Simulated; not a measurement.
# AlSi63 defect cell: levels of theory, part 2 of 3

The task, for AlSi63 defect cell: compare levels of theory.

DFT LDA, scalar-relativistic, plane waves, PAW, and further levels as typed in the inputs. Earlier steps stand in the parts before.

### Step 3. Relaxing cell and atoms: PBE

Against the reference cell of the series, the lattice is replaced; atoms are rattled by 0.02 Å.

input.yaml

```yaml
crystal:
  lattice:
    - [10.9394, 0.0, 0.0]
    - [0.0, 10.9394, 0.0]
    - [0.0, 0.0, 10.9394]
  atoms:
    - { symbol: Al, position: [0.0030907101, -0.0008518518, 6.00036e-05] }
    - { symbol: Si, position: [0.0007450432, 0.2485576484, 0.2500037764] }
    - { symbol: Si, position: [0.2499983721, -0.0032080814, 0.2518605372] }
    - { symbol: Si, position: [0.2510978637, 0.2488565571, -0.0003136338] }
    - { symbol: Si, position: [0.1259238155, 0.1245221741, 0.1245561931] }
    - { symbol: Si, position: [0.1223431058, 0.3760139136, 0.3752264857] }
    - { symbol: Si, position: [0.3755017824, 0.1222091257, 0.378017898] }
    - { symbol: Si, position: [0.3752821645, 0.3742922099, 0.1287096591] }
    - { symbol: Si, position: [-8.29772e-05, -0.0026522089, 0.4992591406] }
    - { symbol: Si, position: [-0.0041836209, 0.2519185633, 0.7492385792] }
    - { symbol: Si, position: [0.2486424237, 0.0019607476, 0.7469814147] }
    - { symbol: Si, position: [0.2509789008, 0.2462257257, 0.4987894046] }
    - { symbol: Si, position: [0.1227983804, 0.1276728625, 0.6282289904] }
    - { symbol: Si, position: [0.124397748, 0.3765370738, 0.8746709392] }
    - { symbol: Si, position: [0.3760385613, 0.1236236225, 0.8718767223] }
    - { symbol: Si, position: [0.371703478, 0.375700444, 0.6291091743] }
    - { symbol: Si, position: [0.0004925528, 0.4990408896, 0.0034956558] }
    - { symbol: Si, position: [0.000433848, 0.7501854471, 0.2504617762] }
    - { symbol: Si, position: [0.2497579809, 0.4994341987, 0.2473765225] }
    - { symbol: Si, position: [0.2509170962, 0.7498267264, 0.0021812639] }
    - { symbol: Si, position: [0.1243257062, 0.621514672, 0.1248178865] }
    - { symbol: Si, position: [0.1281071856, 0.8742990052, 0.3733731158] }
    - { symbol: Si, position: [0.372817811, 0.6230803027, 0.3744511696] }
    - { symbol: Si, position: [0.3728426932, 0.8777380645, 0.124483271] }
    - { symbol: Si, position: [0.0001986368, 0.5026294669, 0.5027484478] }
    - { symbol: Si, position: [-0.0003889299, 0.7506069331, 0.7513438152] }
    - { symbol: Si, position: [0.2496474113, 0.4967493412, 0.7511969682] }
    - { symbol: Si, position: [0.251635103, 0.7507596442, 0.4983115259] }
    - { symbol: Si, position: [0.1246416123, 0.6239199228, 0.6244520518] }
    - { symbol: Si, position: [0.1273710353, 0.8777964598, 0.8762238664] }
    - { symbol: Si, position: [0.3760032454, 0.6262370495, 0.8749776182] }
    - { symbol: Si, position: [0.374861668, 0.8737684056, 0.6248978601] }
    - { symbol: Si, position: [0.5041317567, 0.0015888245, -0.0006254768] }
    - { symbol: Si, position: [0.4991371983, 0.2484194929, 0.250684444] }
    - { symbol: Si, position: [0.7507158449, -0.0026383927, 0.2508891442] }
    - { symbol: Si, position: [0.7489588601, 0.2526084084, 0.0002867506] }
    - { symbol: Si, position: [0.6281404466, 0.1241624279, 0.1244734924] }
    - { symbol: Si, position: [0.6255481258, 0.3769305415, 0.3760345768] }
    - { symbol: Si, position: [0.8727448051, 0.1253343889, 0.375040669] }
    - { symbol: Si, position: [0.8742155537, 0.373815099, 0.1281950148] }
    - { symbol: Si, position: [0.4992862744, -0.0015465613, 0.501164804] }
    - { symbol: Si, position: [0.500238812, 0.249861393, 0.751428418] }
    - { symbol: Si, position: [0.7508933313, 0.0006621753, 0.7517628032] }
    - { symbol: Si, position: [0.7505185594, 0.2488721101, 0.4993376561] }
    - { symbol: Si, position: [0.6240475303, 0.1253834252, 0.62302917] }
    - { symbol: Si, position: [0.6216498602, 0.3751611696, 0.8725565012] }
    - { symbol: Si, position: [0.8714312886, 0.1256825434, 0.8737000143] }
    - { symbol: Si, position: [0.8759070432, 0.3740294646, 0.622948768] }
    - { symbol: Si, position: [0.4977265343, 0.4990585823, -0.0004998132] }
    - { symbol: Si, position: [0.4984945059, 0.7494860634, 0.2471916151] }
    - { symbol: Si, position: [0.7500264895, 0.4967207548, 0.2496455814] }
    - { symbol: Si, position: [0.7512748306, 0.7519963413, 0.0031343223] }
    - { symbol: Si, position: [0.6221547111, 0.6263871423, 0.12720539] }
    - { symbol: Si, position: [0.6267927071, 0.8733009602, 0.3757528691] }
    - { symbol: Si, position: [0.8784006539, 0.6222626037, 0.3758708662] }
    - { symbol: Si, position: [0.8770335493, 0.8737264548, 0.1260658177] }
    - { symbol: Si, position: [0.4980421367, 0.4985150765, 0.4985061699] }
    - { symbol: Si, position: [0.5003515873, 0.7498336632, 0.7517443648] }
    - { symbol: Si, position: [0.7482809311, 0.4997599948, 0.7517570917] }
    - { symbol: Si, position: [0.751025243, 0.7475782194, 0.5012161612] }
    - { symbol: Si, position: [0.6241253307, 0.6257045844, 0.6255497201] }
    - { symbol: Si, position: [0.6272292244, 0.8752131012, 0.8716107723] }
    - { symbol: Si, position: [0.8724955487, 0.6263367358, 0.8745277322] }
    - { symbol: Si, position: [0.8770805146, 0.8754999156, 0.6236305177] }
scf:
  occupations: { method: gaussian, width: 0.05 }
output:
  forces: true
  stress: false
  eigenvalues: true
hamiltonian:
  xc: pbe
kpoints:
  mp_grid: { grid: [2, 2, 2], shift: [0.5, 0.5, 0.5] }
relax:
  f_tol: 0.015
  max_steps: 60
  cell: { stress_tol: 0.05, fix: [shape] }
```

Command:

```sh
$ dft run input.yaml --threads 8 --pin off --max-ram 24576MiB --backend cpu --events-out ev --progress --plain --runs-dir out
```

Standard output:

```text
Warning: RAYON_NUM_THREADS=8 ignored (pool sized by the plan → 8); use --threads N
[... 4 set-up lines as earlier in the session ...]
Functional definition: PBE
  parameter kappa = 0.804
  parameter beta = 0.06672455060314922
  exchange = pbe_x(kappa = kappa, mu = beta*pi^2/3)
  correlation = pbe_c(beta = beta)
Crystal: 64 atoms, lattice volume = 1309.123 Å³
Basis set: ecut = 420 eV, 25677 PW (Γ), exchange–correlation on 150×150×150 points (8 copies of the dense FFT grid, shifted against one another)
Bands: 192, of which v1, the nominal top of the filled ones, is band 128 counted from 1 (127 counted from 0)
[... 2 set-up lines as earlier in the session ...]
k-points: 4 of 8 (time reversal used)
[... 7 set-up lines as earlier in the session ...]
Functional: x = pbe(κ = 0.804, μ = 0.2195149727645171), c = pbe(β = 0.06672455060314922)
SCF iter   1: F=—  HF=-40591.911849 eV  |F-HF|=—  |Δ(HF+E_count)|=         —  Δρ=1.58e-3  dr2=4.26e-2  ethr=1.77e-3  ⟨swp⟩=7.0  Hψ=3850  notcnv=0  defer=43
preconditioner: auto → Kerker (q_TF=auto, 2.077 Å⁻¹)  [metal: Δε(μ)=0.006 eV  Ē_g=7.764 eV  σ=0.050 eV  W_gap=0.06  n_scr=202 (ndim 8)  ℏωp=16.4 eV  f_vac=0.000  D(μ)=31.07/eV (n_scr^D=202)]
SCF iter   2: F=—  HF=-40591.916146 eV  |F-HF|=—  |Δ(HF+E_count)|=   4.30e-3  Δρ=8.55e-4  dr2=1.50e-2  ethr=1.67e-5  ⟨swp⟩=3.0  Hψ=1264  notcnv=0  defer=105
preconditioner: auto → Resta (q_TF=auto, 2.077 Å⁻¹)  ε∞=5.5  [insulator: Δε(μ)=1.071 eV  Ē_g=7.767 eV  σ=0.050 eV  W_gap=0.52  n_scr=202 (ndim 8)  ℏωp=16.4 eV  f_vac=0.000  D(μ)=32.22/eV (n_scr^D=202)  ε∞_Penn≈5.5]
SCF iter   3: F=—  HF=-40591.916384 eV  |F-HF|=—  |Δ(HF+E_count)|=   2.38e-4  Δρ=1.70e-4  dr2=8.86e-4  ethr=5.89e-6  ⟨swp⟩=2.0  Hψ=783  notcnv=0  defer=105
SCF iter   4: F=—  HF=-40591.916341 eV  |F-HF|=—  |Δ(HF+E_count)|=   4.34e-5  Δρ=6.89e-5  dr2=1.32e-4  ethr=3.47e-7  ⟨swp⟩=2.0  Hψ=834  notcnv=0  defer=105
SCF iter   5: F=—  HF=-40591.916336 eV  |F-HF|=—  |Δ(HF+E_count)|=   4.79e-6  Δρ=2.30e-5  dr2=8.94e-6  ethr=5.16e-8  ⟨swp⟩=2.0  Hψ=973  notcnv=0  defer=105
SCF iter   6: F=—  HF=-40591.915596 eV  |F-HF|=—  |Δ(HF+E_count)|=   7.39e-4  Δρ=1.01e-5  dr2=2.75e-6  ethr=3.51e-9  ⟨swp⟩=2.0  Hψ=1052  notcnv=0  defer=105
SCF iter   7: F=—  HF=-40591.915597 eV  |F-HF|=—  |Δ(HF+E_count)|=   1.05e-7  Δρ=2.66e-6  dr2=1.76e-7  ethr=1.08e-9  ⟨swp⟩=2.0  Hψ=816  notcnv=0  defer=105
SCF iter   8: F=-40591.915597 eV  HF=-40591.915597 eV  |F-HF|=4.61e-9  |Δ(HF+E_count)|=   5.88e-8  Δρ=5.88e-7  dr2=1.04e-8  ethr=3.92e-11  ⟨swp⟩=17.0  Hψ=4511  notcnv=0
SCF 1 converged in 8 iterations: F = -40591.915597 eV  dr2 = 1.04e-8
relax step   1: F+E_penalty+E_count = -40591.91559656 eV  Δ(F+E_penalty+E_count) = +0.000e0 eV  max|allowed force component| = 7.930e-1 eV/Å  Δτ_max = 0.0000 Å  P = +0.493 GPa  Ω = 1309.123 Å³  fix = [alpha, beta, gamma, b/a, c/a]  reactions: b/a +0.006, c/a +0.027 GPa; alpha -0.135, beta +0.259, gamma -0.087 GPa/rad  (8 SCF iters, dr2 threshold 1.00e-7 eV, accepted)
[... 11 lines left out ...]
relax step   2: F+E_penalty+E_count = -40592.37657148 eV  Δ(F+E_penalty+E_count) = -4.610e-1 eV  max|allowed force component| = 2.079e-1 eV/Å  Δτ_max = 0.0675 Å  P = +0.117 GPa  Ω = 1313.516 Å³  energy of the carried Pulay correction = -5.997e-4 eV  fix = [alpha, beta, gamma, b/a, c/a]  reactions: b/a +0.015, c/a +0.004 GPa; alpha -0.093, beta +0.165, gamma -0.039 GPa/rad  (5 SCF iters, dr2 threshold 6.40e-6 eV, accepted)
[... 19 lines left out ...]
relax step   4: F+E_penalty+E_count = -40592.40994144 eV  Δ(F+E_penalty+E_count) = -9.540e-4 eV  max|allowed force component| = 5.772e-3 eV/Å  Δτ_max = 0.0065 Å  P = -0.000 GPa  Ω = 1315.180 Å³  energy of the carried Pulay correction = -8.263e-4 eV  fix = [alpha, beta, gamma, b/a, c/a]  reactions: b/a +0.000, c/a -0.001 GPa; alpha +0.005, beta +0.015, gamma -0.001 GPa/rad  (5 SCF iters, dr2 threshold 8.79e-8 eV, accepted)
[... 9 lines left out ...]
relax step   5: F+E_penalty+E_count = -40592.41112063 eV  Δ(F+E_penalty+E_count) = -1.179e-3 eV  max|allowed force component| = 5.773e-3 eV/Å  Δτ_max = 0.0000 Å  P = +0.001 GPa  Ω = 1315.180 Å³  fix = [alpha, beta, gamma, b/a, c/a]  reactions: b/a +0.000, c/a -0.001 GPa; alpha +0.005, beta +0.015, gamma -0.001 GPa/rad  stress off target by 1.39e-3 GPa on what of the cell is left free  SCF on the basis re-selected at this cell (its energy is not comparable with the rows above)  (4 SCF iters)
[... 1 line left out ...]
SCF converged after 4 iterations
Free energy (F): -40592.411121 eV
Harris-Foulkes:  -40592.411121 eV  (|F-HF|=2.98e-10)
Internal energy: -40592.366196 eV  (E = F + TS)
E sigma→0 (E₀):  -40592.388658 eV
Entropy (-TS):   -0.044924 eV (-0.702 meV/atom)
Fermi energy:    5.785464 eV
--- Per-component energies (eV) ---
  E_band       = 246.140405
  E_kinetic    = 2543.187356
  E_local      = -1795.768210  (includes V_loc(G=0)·N_el)
  E_nonlocal   = 1641.201128
  E_hartree    = 488.219705
  E_xc         = -3506.498379
  E_vxc        = -2960.403712  (∫ρ·V_xc dr)
  E_paw        = -32771.322439  (= ΣΔE_a)
  E_vpaw       = -158.515882  (= ΣTr[D̂ρ^β])
  E_aug_tail   = 0.000409  (compensation charges beyond the density's cutoff)
  E_ewald      = -7191.385767
  E_smearing   = -0.044924  (= −TS)
  E_closure    = 0.000000  (closes the sum)
  Σ components = -40592.411121   (vs F -40592.411121, Δ=0.00e0)
--- Forces (eV/Å), atoms counted from 1 ---
  atom   1  Al    -0.00341668     0.00344666     0.00009127
  atom   2  Si    -0.00193541     0.00112329     0.00160589
  atom   3  Si     0.00063689     0.00296830    -0.00076564
  atom   4  Si     0.00185998    -0.00139538    -0.00016072
  atom   5  Si     0.00133140    -0.00577310    -0.00052902
  atom   6  Si    -0.00143105     0.00048854    -0.00052852
  atom   7  Si    -0.00055995    -0.00231465     0.00089662
  atom   8  Si    -0.00263651     0.00107298     0.00015496
  atom   9  Si     0.00243886    -0.00086608    -0.00019852
  atom  10  Si    -0.00157676     0.00226763    -0.00155817
  atom  11  Si     0.00037935     0.00189722     0.00183178
  atom  12  Si     0.00185153     0.00104340    -0.00018406
  atom  13  Si    -0.00119837     0.00025766    -0.00039669
  atom  14  Si    -0.00267709     0.00007235     0.00070864
  atom  15  Si    -0.00045347     0.00186675    -0.00034914
  atom  16  Si    -0.00212588    -0.00167603     0.00054629
  atom  17  Si     0.00230915     0.00128247    -0.00071687
  atom  18  Si    -0.00000918     0.00174184    -0.00134067
  atom  19  Si     0.00222760     0.00096480     0.00082104
  atom  20  Si    -0.00131652     0.00237863     0.00101659
  atom  21  Si    -0.00132599    -0.00167194     0.00106652
  atom  22  Si    -0.00157633     0.00030859     0.00160386
  atom  23  Si    -0.00245542    -0.00084540     0.00010937
  atom  24  Si    -0.00043063     0.00004017     0.00098790
  atom  25  Si     0.00181916    -0.00060014     0.00026115
  atom  26  Si    -0.00082152    -0.00019665     0.00006699
  atom  27  Si     0.00187418    -0.00003310    -0.00047095
  atom  28  Si     0.00143125     0.00022505    -0.00072929
  atom  29  Si    -0.00045731     0.00050776     0.00040671
  atom  30  Si     0.00091200    -0.00454948    -0.00261218
  atom  31  Si     0.00033320    -0.00052186    -0.00101319
  atom  32  Si    -0.00148702    -0.00287294     0.00011266
  atom  33  Si     0.00093575    -0.00111942    -0.00009680
  atom  34  Si     0.00215192     0.00184457     0.00032059
  atom  35  Si     0.00167207     0.00155242     0.00141403
  atom  36  Si     0.00074825     0.00167019    -0.00134078
  atom  37  Si    -0.00156655    -0.00018208    -0.00054856
  atom  38  Si    -0.00277985    -0.00139021     0.00082371
  atom  39  Si    -0.00149832     0.00141728    -0.00022641
  atom  40  Si    -0.00232625    -0.00069768    -0.00050118
  atom  41  Si     0.00217463     0.00524413    -0.00026908
  atom  42  Si     0.00203193    -0.00096767    -0.00000544
  atom  43  Si     0.00038620     0.00083619    -0.00114372
  atom  44  Si     0.00160137    -0.00027932     0.00063785
  atom  45  Si    -0.00157188    -0.00320518     0.00016838
  atom  46  Si    -0.00061626    -0.00080340     0.00098873
  atom  47  Si     0.00170259    -0.00408516     0.00264046
  atom  48  Si    -0.00090185    -0.00020162     0.00081186
  atom  49  Si     0.00269252    -0.00068969    -0.00023257
  atom  50  Si     0.00127481     0.00164335    -0.00157105
  atom  51  Si     0.00224376     0.00032414    -0.00023740
  atom  52  Si     0.00249742    -0.00026833    -0.00116495
  atom  53  Si    -0.00191503     0.00075896     0.00019323
  atom  54  Si    -0.00057459    -0.00167452    -0.00159453
  atom  55  Si    -0.00145714     0.00040078     0.00067908
  atom  56  Si     0.00085198    -0.00145772    -0.00022734
  atom  57  Si     0.00215161     0.00152856    -0.00050587
  atom  58  Si     0.00107085    -0.00088021    -0.00251247
  atom  59  Si     0.00225623    -0.00017627     0.00054428
  atom  60  Si     0.00142829     0.00066417    -0.00016175
  atom  61  Si    -0.00240562    -0.00224671     0.00062478
  atom  62  Si    -0.00107917     0.00123044     0.00111412
  atom  63  Si    -0.00138454    -0.00010143     0.00012340
  atom  64  Si    -0.00130951     0.00067389     0.00052072
  max |Σ_I F_I| component: 9.09e-7 eV/Å
--- Stress (GPa, compression-positive) ---
        0.001486       0.001312      -0.015183
        0.001312       0.001832      -0.005217
       -0.015183      -0.005217       0.000858
  P = ⅓ Tr σ = 0.0014 GPa (0.014 kbar)
--- Band table (eV) ---
[... 4 lines left out ...]
--- Relaxed structure (4 steps of the walk, 4 accepted, 1 SCFs on fresh bases) ---
  F+E_penalty+E_count = -40592.41112063 eV   max|allowed force component| = 5.773e-3 eV/Å   (the final SCF, on the basis selected at the relaxed cell)
  cell:  # Å, volume = 1315.1804 Å³
    - [10.956245903056798, 6.487468069724703e-144, 3.095133032946137e-144]
    - [6.487468069724703e-144, 10.956245903056798, 4.6891908970242696e-144]
    - [3.095133032946137e-144, 4.6891908970242696e-144, 10.956245903056798]
  atoms:
    - { symbol: Al, position: [-5.99856651982397e-5, -0.00033341790525003387, 0.00026376919933226127] }
    - { symbol: Si, position: [0.0009341758816182368, 0.25050379517230675, 0.25110002200033027] }
    - { symbol: Si, position: [0.2507515388916852, 0.0006130247975545303, 0.25103226638186754] }
    - { symbol: Si, position: [0.2507934034393548, 0.25052983473417123, 0.0012006792159102583] }
    - { symbol: Si, position: [0.1282450414951241, 0.12807733274117683, 0.12853023110464287] }
    - { symbol: Si, position: [0.12479754151282182, 0.37541804576859017, 0.3759985651501385] }
    - { symbol: Si, position: [0.3756539378934341, 0.12450761688869116, 0.3759608861756113] }
    - { symbol: Si, position: [0.37571106284365446, 0.3753931925688579, 0.12508805952197105] }
    - { symbol: Si, position: [-7.731000974835286e-5, -0.00035279637613977265, 0.5002206240955798] }
    - { symbol: Si, position: [-0.0010098937216029174, 0.2504810306604187, 0.749396090005177] }
    - { symbol: Si, position: [0.2507925440882959, -0.0013707726522271776, 0.7493595344036723] }
    - { symbol: Si, position: [0.24968690938296959, 0.2494030879139783, 0.5003120352974146] }
    - { symbol: Si, position: [0.1247477085662811, 0.12443270157108352, 0.6257052769466451] }
    - { symbol: Si, position: [0.12476625389161981, 0.3742131822357411, 0.8754157330769844] }
    - { symbol: Si, position: [0.374450615428106, 0.12444124624600715, 0.8754230180858638] }
    - { symbol: Si, position: [0.3747841875137671, 0.3745252533643931, 0.6253857787223192] }
    - { symbol: Si, position: [-7.83491694769596e-5, 0.499647636004138, 0.00022196013365709193] }
    - { symbol: Si, position: [-0.0010661834945233707, 0.7487863982730913, 0.2510669934698149] }
    - { symbol: Si, position: [0.24967667864346105, 0.49971022585330216, 0.24996875245945058] }
    - { symbol: Si, position: [0.2507932057819589, 0.7488122194003223, -0.0007875169858329794] }
    - { symbol: Si, position: [0.12474175064596758, 0.6251647226239793, 0.12499191720324666] }
    - { symbol: Si, position: [0.12473360212563041, 0.8748509238786757, 0.37472720434255524] }
    - { symbol: Si, position: [0.3747740148510299, 0.6248153465324104, 0.3750663299046905] }
    - { symbol: Si, position: [0.3744809155377961, 0.874849281580998, 0.12501383928886323] }
    - { symbol: Si, position: [-9.246911350400719e-5, 0.49966901055336016, 0.5002348150684661] }
    - { symbol: Si, position: [0.0009698390192732924, 0.7488490108466446, 0.7494313289542415] }
    - { symbol: Si, position: [0.24968388631471905, 0.4996080863640005, 0.7504425936955224] }
    - { symbol: Si, position: [0.2496954826605774, 0.7498894658957221, 0.5001615197844906] }
    - { symbol: Si, position: [0.12476769521583836, 0.6239518819378379, 0.6244882140657533] }
    - { symbol: Si, position: [0.1282382935921759, 0.8714773569365867, 0.8719920382820546] }
    - { symbol: Si, position: [0.375661512517282, 0.6239338476888575, 0.8753750458229745] }
    - { symbol: Si, position: [0.3756901325649805, 0.8748190796156599, 0.6244966993387552] }
    - { symbol: Si, position: [0.499941272414053, -0.00033076861546707477, 0.0002298130805772663] }
    - { symbol: Si, position: [0.4999991629349578, 0.24938231016271645, 0.2500037990833778] }
    - { symbol: Si, position: [0.7490621038206632, -0.001383042724688753, 0.2510791893131899] }
    - { symbol: Si, position: [0.7490829152234132, 0.25051250073072906, -0.0007255112327185171] }
    - { symbol: Si, position: [0.6254312835514221, 0.12445218310609614, 0.12504373482796888] }
    - { symbol: Si, position: [0.625114009010709, 0.37451211723470534, 0.3750572112977115] }
    - { symbol: Si, position: [0.8751353407923965, 0.12443102214242835, 0.37473504400431645] }
    - { symbol: Si, position: [0.8751633780730198, 0.3741994638677095, 0.12505166129633735] }
    - { symbol: Si, position: [0.4999151955666806, -0.00037779323880028225, 0.5002498129176343] }
    - { symbol: Si, position: [0.49984562437045443, 0.2494399132620355, 0.7504892668278468] }
    - { symbol: Si, position: [0.7491071570238491, 0.0006494795672409276, 0.7493956780572415] }
    - { symbol: Si, position: [0.750183264262949, 0.2494182161452918, 0.5001436033989884] }
    - { symbol: Si, position: [0.6241985001366788, 0.12456213335902502, 0.62449356970342] }
    - { symbol: Si, position: [0.6241953207154435, 0.37543855372504426, 0.8753901225986637] }
    - { symbol: Si, position: [0.8716282867972688, 0.12804090107131672, 0.8719262502144842] }
    - { symbol: Si, position: [0.8751051146537209, 0.37539690682287646, 0.6244973773576744] }
    - { symbol: Si, position: [0.4999082762432079, 0.4996773018217772, 0.00023817435240902111] }
    - { symbol: Si, position: [0.4998649318222518, 0.7498761142685912, 0.25002805552968027] }
    - { symbol: Si, position: [0.7501547676701574, 0.49958553695161406, 0.24998426796749249] }
    - { symbol: Si, position: [0.7490840947161059, 0.7488198055446351, 0.0012504623937705428] }
    - { symbol: Si, position: [0.6242000598323137, 0.6239344005475862, 0.12507856795090008] }
    - { symbol: Si, position: [0.6241915439853253, 0.8748316369154613, 0.3760049542560979] }
    - { symbol: Si, position: [0.8750861832658863, 0.6239237477246737, 0.37595192123876586] }
    - { symbol: Si, position: [0.8716544623005436, 0.8714136058555961, 0.1285239845416012] }
    - { symbol: Si, position: [0.4999367235138835, 0.49964776168509345, 0.5002320174026914] }
    - { symbol: Si, position: [0.500006666239701, 0.7499045142949913, 0.7504994840124409] }
    - { symbol: Si, position: [0.7501674346983583, 0.49973876195828304, 0.750459398044266] }
    - { symbol: Si, position: [0.7501806966801686, 0.7498934918278962, 0.5003027802163134] }
    - { symbol: Si, position: [0.6251079455225839, 0.6248628835199956, 0.6253883862874016] }
    - { symbol: Si, position: [0.6254389870463236, 0.8748727962250938, 0.8754396121677201] }
    - { symbol: Si, position: [0.8751468922531489, 0.6251713076246249, 0.8754343550203809] }
    - { symbol: Si, position: [0.8751648620369897, 0.8748571443008863, 0.6257226794591898] }
```

It took 47 s on 8 threads of AMD EPYC 9R45 (Zen 5), shared host; peak memory 4.5 GiB.

Step by step:

```
step  E - E(step 1) (eV/cell)  largest force component (eV/Å)  pressure (GPa)  volume (Å³)
   1                   0.0000                          0.7930            0.49      1309.12
   2                  -0.4610                          0.2079            0.12      1313.52
   3                  -0.4934                          0.0375           -0.03      1315.64
   4                  -0.4943                          0.0058            0.00      1315.18
   5                  -0.4955                          0.0058            0.00      1315.18
```

Step 1 is the start. Step 5 repeats the geometry before it on a plane-wave basis chosen anew for that cell, so its energy need not be comparable with the rows above.

|  | before | after | change |
| --- | --- | --- | --- |
| a (Å) | 10.939 | 10.956 | +0.2 % |
| b (Å) | 10.939 | 10.956 | +0.2 % |
| c (Å) | 10.939 | 10.956 | +0.2 % |
| volume (Å³/atom) | 20.46 | 20.55 | +0.5 % |
| shortest distance (Å) | 2.307 | 2.355 | +2.1 % |
| space group (0.01 Å) | P1 | P-43m | changed |

[end of part 2 of 3]
